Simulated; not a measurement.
# KB5F: one candidate of a structure search, part 3 of 3

Where does this trial cell of KB5F go when cell and atoms are let free?

DFT PBE, scalar-relativistic, plane waves, PAW. The steps go on from the part before.

## (5) Full relaxation

The end of the coarse run is made exact in the group found at a tolerance of 0.06 Å and reduced to its primitive cell. The moments had died out, so spin is switched off.

Input file input.yaml:

```yaml
crystal:
  lattice:
    - [5.5857580618, 0.0, 0.0]
    - [-2.7928790309, 4.8374083809, 0.0]
    - [0.0, 0.0, 4.7326825823]
  atoms:
    - { symbol: K, position: [0.0, 0.0, 0.0] }
    - { symbol: B, position: [0.5, 0.0, 0.0] }
    - { symbol: B, position: [0.0, 0.5, 0.0] }
    - { symbol: B, position: [0.5, 0.5, 0.0] }
    - { symbol: B, position: [0.3333333333, 0.6666666667, 0.0] }
    - { symbol: B, position: [0.6666666667, 0.3333333333, 0.0] }
    - { symbol: F, position: [0.0, 0.0, 0.5] }
basis:
  ecutwfc: 420
kpoints:
  mp_grid: { grid: [12, 12, 8] }
hamiltonian:
  xc: pbe
scf:
  occupations: { method: gaussian, width: 0.1 }
output:
  forces: true
  stress: true
  eigenvalues: true
relax:
  adjacent_minimum: "off"
  f_tol: 0.01
  max_steps: 80
  cell: { stress_tol: 0.05 }
```

On the command line:

```sh
$ dft run input.yaml --threads 1 --pin off --max-ram 2048MiB --backend cpu --events-out ev --progress --plain --runs-dir out
```

What it wrote:

```text
Warning: RAYON_NUM_THREADS=1 ignored (pool sized by the plan → 1); use --threads N
Engine: dft, aarch64-unknown-linux-gnu
Pseudopotentials: kind: paw
Pseudopotential: K, paw, valence charge 9, recommended cutoff 420 eV (normal), K.paw
Pseudopotential: B, paw, valence charge 3, recommended cutoff 420 eV (normal), B.paw
Pseudopotential: F, paw, valence charge 7, recommended cutoff 420 eV (normal), F.paw
Functional definition: PBE
  parameter kappa = 0.804
  parameter beta = 0.06672455060314922
  exchange = pbe_x(kappa = kappa, mu = beta*pi^2/3)
  correlation = pbe_c(beta = beta)
Crystal: 7 atoms, lattice volume = 127.880 Å³
Basis set: ecut = 420 eV, 2511 PW (Γ), exchange–correlation on 80×80×64 points (8 copies of the dense FFT grid, shifted against one another)
Bands: 23, of which v1, the nominal top of the filled ones, is band 16 counted from 1 (15 counted from 0)
Symmetry: 24 space group operations
Space group: P6/mmm (ITA 191), of the structure as read, at distance tolerance 5.0e-5 Å
k-points: 95 of 1152
Non-local potential: K, projectors of the file, l = 0: 3, l = 1: 2, l = 2: 2
Non-local potential: B, projectors of the file, l = 0: 2, l = 1: 2, l = 2: 1
Non-local potential: F, projectors of the file, l = 0: 2, l = 1: 2, l = 2: 1
PAW form: soft (Blöchl's): semilocal exchange-correlation on the pseudo side does not see the compensation charge
PAW one-centre angular grid: K, 110 points (default); XC on 64 Gauss nodes
PAW one-centre angular grid: B, 110 points (default); XC on 64 Gauss nodes
PAW one-centre angular grid: F, 110 points (default); XC on 64 Gauss nodes
Initial density: superposition of atomic densities (neutral atoms: chi_scale 0, normalization atom), corrected by the library's trained network
Initial wavefunctions: pseudopotential atomic-orbital guess
Functional: x = pbe(κ = 0.804, μ = 0.2195149727645171), c = pbe(β = 0.06672455060314922)
SCF iter   1: F=—  HF=-3120.550167 eV  |F-HF|=—  |Δ(HF+E_count)|=         —  Δρ=7.93e-3  dr2=9.35e-2  ethr=1.77e-3  ⟨swp⟩=8.6  Hψ=12766  notcnv=0
preconditioner: auto → none  [metal: Δε(μ)=0.034 eV  Ē_g=9.709 eV  σ=0.100 eV  W_gap=0.19  n_scr=20 (ndim 8)  ℏωp=17.1 eV  f_vac=0.157  D(μ)=1.10/eV (n_scr^D=0)  sad-step TF]
SCF iter   2: F=—  HF=-3120.535136 eV  |F-HF|=—  |Δ(HF+E_count)|=   1.50e-2  Δρ=4.16e-3  dr2=2.15e-2  ethr=3.01e-4  ⟨swp⟩=2.0  Hψ=3378  notcnv=0  defer=58
SCF iter   3: F=—  HF=-3120.530420 eV  |F-HF|=—  |Δ(HF+E_count)|=   4.72e-3  Δρ=1.42e-3  dr2=2.39e-3  ethr=6.93e-5  ⟨swp⟩=3.0  Hψ=3407  notcnv=0  defer=58
SCF iter   4: F=—  HF=-3120.530919 eV  |F-HF|=—  |Δ(HF+E_count)|=   4.99e-4  Δρ=3.02e-4  dr2=8.48e-5  ethr=7.70e-6  ⟨swp⟩=2.2  Hψ=2615  notcnv=0  defer=58
SCF iter   5: F=—  HF=-3120.531091 eV  |F-HF|=—  |Δ(HF+E_count)|=   1.72e-4  Δρ=1.24e-4  dr2=1.30e-5  ethr=2.74e-7  ⟨swp⟩=2.0  Hψ=3425  notcnv=0  defer=58
SCF iter   6: F=—  HF=-3120.531092 eV  |F-HF|=—  |Δ(HF+E_count)|=   1.29e-6  Δρ=1.58e-5  dr2=2.56e-7  ethr=4.20e-8  ⟨swp⟩=2.1  Hψ=3220  notcnv=0  defer=58
SCF iter   7: F=-3120.531093 eV  HF=-3120.531093 eV  |F-HF|=5.69e-8  |Δ(HF+E_count)|=   5.27e-7  Δρ=8.33e-6  dr2=9.23e-8  ethr=3.23e-10  ⟨swp⟩=11.1  Hψ=12046  notcnv=0
SCF 1 converged in 7 iterations: F = -3120.531093 eV  dr2 = 9.23e-8
relax step   1: F+E_penalty+E_count = -3120.53109254 eV  Δ(F+E_penalty+E_count) = +0.000e0 eV  max|allowed force component| = 2.220e-16 eV/Å  Δτ_max = 0.0000 Å  P = -0.027 GPa  Ω = 127.880 Å³  (7 SCF iters, dr2 threshold 1.00e-7 eV, accepted)
Crystal: 7 atoms, lattice volume = 127.789 Å³
Initial density: handed on by an earlier stage of this run
Initial wavefunctions: those handed on with the density
iter 1 solved again at ethr=4.03e-8 eV; its pass at ethr=3.10e-3 eV (dr2=1.25e-5 eV) is discarded
SCF iter   1: F=—  HF=-3120.531115 eV  |F-HF|=—  |Δ(HF+E_count)|=         —  Δρ=7.19e-5  dr2=1.17e-5  ethr=4.03e-8  ⟨swp⟩=2.0  Hψ=12363  notcnv=0
preconditioner: auto → LDOS  [metal: Δε(μ)=0.031 eV  Ē_g=9.598 eV  σ=0.100 eV  W_gap=0.17  n_scr=20 (ndim 8)  ℏωp=17.1 eV  f_vac=0.143  D(μ)=1.24/eV (n_scr^D=6)  β→1.0]
SCF iter   2: F=—  HF=-3120.531211 eV  |F-HF|=—  |Δ(HF+E_count)|=   9.57e-5  Δρ=4.86e-5  dr2=2.02e-6  ethr=3.78e-8  ⟨swp⟩=2.0  Hψ=3659  notcnv=0
SCF iter   3: F=—  HF=-3120.531211 eV  |F-HF|=—  |Δ(HF+E_count)|=   3.06e-7  Δρ=2.20e-5  dr2=4.15e-7  ethr=6.52e-9  ⟨swp⟩=2.0  Hψ=3643  notcnv=0
SCF iter   4: F=—  HF=-3120.531211 eV  |F-HF|=—  |Δ(HF+E_count)|=   6.48e-8  Δρ=3.18e-6  dr2=1.92e-8  ethr=1.34e-9  ⟨swp⟩=2.0  Hψ=3538  notcnv=0
SCF iter   5: F=-3120.531211 eV  HF=-3120.531211 eV  |F-HF|=7.65e-10  |Δ(HF+E_count)|=   2.22e-9  Δρ=1.20e-6  dr2=1.75e-9  ethr=2.74e-11  ⟨swp⟩=4.9  Hψ=7570  notcnv=0
SCF 2 converged in 5 iterations: F = -3120.531211 eV  dr2 = 1.75e-9
relax step   2: F+E_penalty+E_count = -3120.53121113 eV  Δ(F+E_penalty+E_count) = -1.186e-4 eV  max|allowed force component| = 4.097e-17 eV/Å  Δτ_max = 0.0000 Å  P = -0.006 GPa  Ω = 127.789 Å³  energy of the carried Pulay correction = +1.001e-4 eV  (5 SCF iters, dr2 threshold 8.48e-9 eV, accepted)
Initial wavefunctions: pseudopotential atomic-orbital guess (no wavefunctions were taken with the density)
iter 1 solved again at ethr=6.31e-8 eV; its pass at ethr=3.10e-3 eV (dr2=1.96e-5 eV) is discarded
SCF iter   1: F=—  HF=-3120.531006 eV  |F-HF|=—  |Δ(HF+E_count)|=         —  Δρ=1.60e-5  dr2=1.34e-7  ethr=6.31e-8  ⟨swp⟩=3.4  Hψ=19230  notcnv=0
SCF iter   2: F=—  HF=-3120.531105 eV  |F-HF|=—  |Δ(HF+E_count)|=   9.97e-5  Δρ=2.29e-5  dr2=3.71e-7  ethr=4.33e-10  ⟨swp⟩=3.0  Hψ=4670  notcnv=0
SCF iter   3: F=—  HF=-3120.531105 eV  |F-HF|=—  |Δ(HF+E_count)|=   3.35e-8  Δρ=7.76e-6  dr2=2.71e-8  ethr=4.33e-10  ⟨swp⟩=2.0  Hψ=3546  notcnv=0
SCF iter   4: F=—  HF=-3120.531105 eV  |F-HF|=—  |Δ(HF+E_count)|=   2.23e-8  Δρ=5.22e-6  dr2=1.40e-8  ethr=8.74e-11  ⟨swp⟩=1.1  Hψ=2196  notcnv=0
SCF iter   5: F=—  HF=-3120.531105 eV  |F-HF|=—  |Δ(HF+E_count)|=   1.07e-8  Δρ=8.76e-7  dr2=3.81e-10  ethr=4.52e-11  ⟨swp⟩=2.0  Hψ=3638  notcnv=0
SCF iter   6: F=—  HF=-3120.531105 eV  |F-HF|=—  |Δ(HF+E_count)|=  1.87e-10  Δρ=5.06e-7  dr2=1.30e-10  ethr=1.23e-12  ⟨swp⟩=2.0  Hψ=2468  notcnv=0
SCF iter   7: F=-3120.531105 eV  HF=-3120.531105 eV  |F-HF|=0.00e0  |Δ(HF+E_count)|=  1.10e-10  Δρ=2.87e-8  dr2=4.54e-13  ethr=1.00e-12  ⟨swp⟩=6.4  Hψ=9267  notcnv=0
SCF 3 converged in 7 iterations: F = -3120.531105 eV  dr2 = 4.54e-13
relax step   3: F+E_penalty+E_count = -3120.53110526 eV  Δ(F+E_penalty+E_count) = +1.059e-4 eV  max|allowed force component| = 3.701e-17 eV/Å  Δτ_max = 0.0000 Å  P = -0.008 GPa  Ω = 127.789 Å³  stress off target by 1.37e-2 GPa  SCF on the basis re-selected at this cell (its energy is not comparable with the rows above)  (7 SCF iters)
basis re-selected at this cell: Δ(F+E_penalty+E_count) = +1.059e-4 eV, ΔP = -0.001 GPa vs the last step (what re-selecting the basis moved, of the pressure what is left beyond the Pulay correction that the steps carried, after the strain that the cell walked since its last selection, with what the two solves' SCF thresholds leave and, on support functions, any second-order correction that the steps lacked; it is no measure of the basis error at this ecutwfc). This SCF's stress stands 1.37e-2 GPa from its target on what of the cell is left free (relax.cell.stress_tol is 5.00e-2 GPa) and its largest allowed force component is 3.70e-17 eV/Å (relax.f_tol is 1.00e-2 eV/Å): within both
SCF converged after 7 iterations
Free energy (F): -3120.531105 eV
Harris-Foulkes:  -3120.531105 eV  (|F-HF|=0.00e0)
Internal energy: -3120.524926 eV  (E = F + TS)
E sigma→0 (E₀):  -3120.528016 eV
Entropy (-TS):   -0.006179 eV (-0.883 meV/atom)
Fermi energy:    1.187753 eV
--- Per-component energies (eV) ---
  E_band       = -211.718331
  E_kinetic    = 683.359086
  E_local      = -1899.597324  (includes V_loc(G=0)·N_el)
  E_nonlocal   = 151.990235
  E_hartree    = 703.643392
  E_xc         = -367.310937
  E_vxc        = -446.271374  (∫ρ·V_xc dr)
  E_paw        = -1375.491112  (= ΣΔE_a)
  E_vpaw       = -108.487789  (= ΣTr[D̂ρ^β])
  E_aug_tail   = 0.002041  (compensation charges beyond the density's cutoff)
  E_ewald      = -1017.120308
  E_smearing   = -0.006179  (= −TS)
  E_closure    = -0.000000  (closes the sum)
  Σ components = -3120.531105   (vs F -3120.531105, Δ=0.00e0)
--- Forces (eV/Å), atoms counted from 1 ---
  atom   1  K      0.00000000    -0.00000000     0.00000000
  atom   2  B     -0.00000000     0.00000000     0.00000000
  atom   3  B      0.00000000    -0.00000000     0.00000000
  atom   4  B      0.00000000    -0.00000000     0.00000000
  atom   5  B      0.00000000    -0.00000000    -0.00000000
  atom   6  B     -0.00000000     0.00000000     0.00000000
  atom   7  F      0.00000000    -0.00000000     0.00000000
  max |Σ_I F_I| component: 2.76e-30 eV/Å
--- Stress (GPa, compression-positive) ---
       -0.004582       0.000000       0.000000
       -0.000000      -0.004582       0.000000
        0.000000       0.000000      -0.013748
  P = ⅓ Tr σ = -0.0076 GPa (-0.076 kbar)
--- Band table (eV; the first three rows and the last of 95) ---
  k-point 0: bands = ["-27.3224", "-18.1652", "-11.2024", "-11.2024", "-10.6696", "-8.8132", "-6.2118", "-4.8052", "-4.8052", "-2.1560", "-2.1560", "-0.6969", "0.3445", "0.3445", "0.6720", "3.7637", "3.7637", "3.7842", "3.7842", "3.8654", "5.6399", "6.6049", "8.2066"]
  k-point 1: bands = ["-27.3207", "-18.1859", "-11.2012", "-11.2012", "-10.6060", "-8.8056", "-6.2076", "-4.7997", "-4.7997", "-2.1518", "-2.1518", "-0.7739", "0.3238", "0.3238", "0.5258", "3.7021", "3.7021", "3.7820", "3.7820", "3.7954", "5.6421", "6.8687", "8.2502"]
  k-point 2: bands = ["-27.3166", "-18.2353", "-11.1982", "-11.1982", "-10.4499", "-8.7869", "-6.1973", "-4.7861", "-4.7861", "-2.1417", "-2.1417", "-0.9498", "0.1852", "0.2740", "0.2740", "3.5595", "3.5595", "3.6355", "3.7774", "3.7774", "5.6472", "7.5035", "8.4202"]
  k-point 94: bands = ["-27.3100", "-18.3029", "-11.3028", "-11.3028", "-10.2178", "-7.6185", "-7.6185", "-5.1726", "-2.8321", "-2.8321", "-1.1742", "-0.4533", "-0.4533", "-0.2841", "0.6952", "0.6952", "1.9158", "3.2203", "3.3414", "3.3414", "7.9805", "7.9805", "10.1387"]
--- Relaxed structure (2 steps of the walk, 2 accepted, 1 SCFs on fresh bases) ---
  F+E_penalty+E_count = -3120.53110526 eV   max|allowed force component| = 3.701e-17 eV/Å   (the final SCF, on the basis selected at the relaxed cell)
  cell:  # Å, volume = 127.7886 Å³
    - [5.5855814916475985, 0.0, 4.4485036593220956e-36]
    - [-2.7927907458237993, 4.837255466674999, 1.6282653481399235e-36]
    - [3.769113440443991e-36, 3.769113440443991e-36, 4.729601749709978]
  atoms:
    - { symbol: K, position: [-3.795687251805072e-36, 3.080787925698311e-36, -5.026911708464872e-88] }
    - { symbol: B, position: [0.5, 8.057445344134066e-36, 0.0] }
    - { symbol: B, position: [5.551115123125783e-17, 0.5000000000000001, 2.088097429759528e-53] }
    - { symbol: B, position: [0.5, 0.5000000000000001, 0.0] }
    - { symbol: B, position: [0.33333333333333337, 0.6666666666666669, -8.352389719038111e-53] }
    - { symbol: B, position: [0.6666666666666667, 0.33333333333333337, -8.352389719038111e-53] }
    - { symbol: F, position: [2.335807539572342e-36, -1.895869492737443e-36, 0.5] }
```

Run time: 56 s. Hardware: 1 thread of Arm Neoverse V1, shared host; peak memory 0.52 GiB.

The steps of the relaxation:

```
step  E - E(step 1) (eV/cell)  largest force component (eV/Å)  pressure (GPa)  volume (Å³)
   1                   0.0000                          0.0000           -0.03       127.88
   2                  -0.0001                          0.0000           -0.01       127.79
   3                   0.0000                          0.0000           -0.01       127.79
```

Step 1 is the start. Step 3 repeats the geometry before it on a plane-wave basis chosen anew for that cell, so its energy need not be comparable with the rows above.

|  | before | after | change |
| --- | --- | --- | --- |
| a (Å) | 5.586 | 5.586 | 0.0 % |
| b (Å) | 5.586 | 5.586 | 0.0 % |
| c (Å) | 4.733 | 4.730 | -0.1 % |
| volume (Å³/atom) | 18.27 | 18.26 | -0.1 % |
| shortest distance (Å) | 1.612 | 1.612 | 0.0 % |
| space group (0.01 Å) | P6/mmm | P6/mmm | same |

Forces and stress were held to the start's 24 operations: a distortion of lower symmetry was not tested.

## (6) Summary of results

This closing draws on all 3 parts. Changes of volume or cell count from the first structure of part 1.

| quantity | value |
| --- | --- |
| symmetry at the end (tolerance 0.05 Å) | space group P6/mmm (No. 191) |
| conventional cell | a = 5.586 Å, b = 5.586 Å, c = 4.730 Å, α = 90.00°, β = 90.00°, γ = 120.00° |
| volume | 18.26 Å³/atom |
| energy over the elements (uncorrected; H, N, O, F and Cl as molecules) | +0.35 eV/atom |
| gap on the mesh | none (metal) |

What this shows: The space group P6/mmm (No. 191) is kept, and the volume per atom shrinks by 3.4 % from the first guess. The formation energy is positive, so the separate elements lie lower. No finished test with a distortion of lower symmetry is shown, so the end may be a saddle point. Some metallic runs here have no spin polarisation while others do, so their energies compare only roughly. Other magnetic orders were not searched.
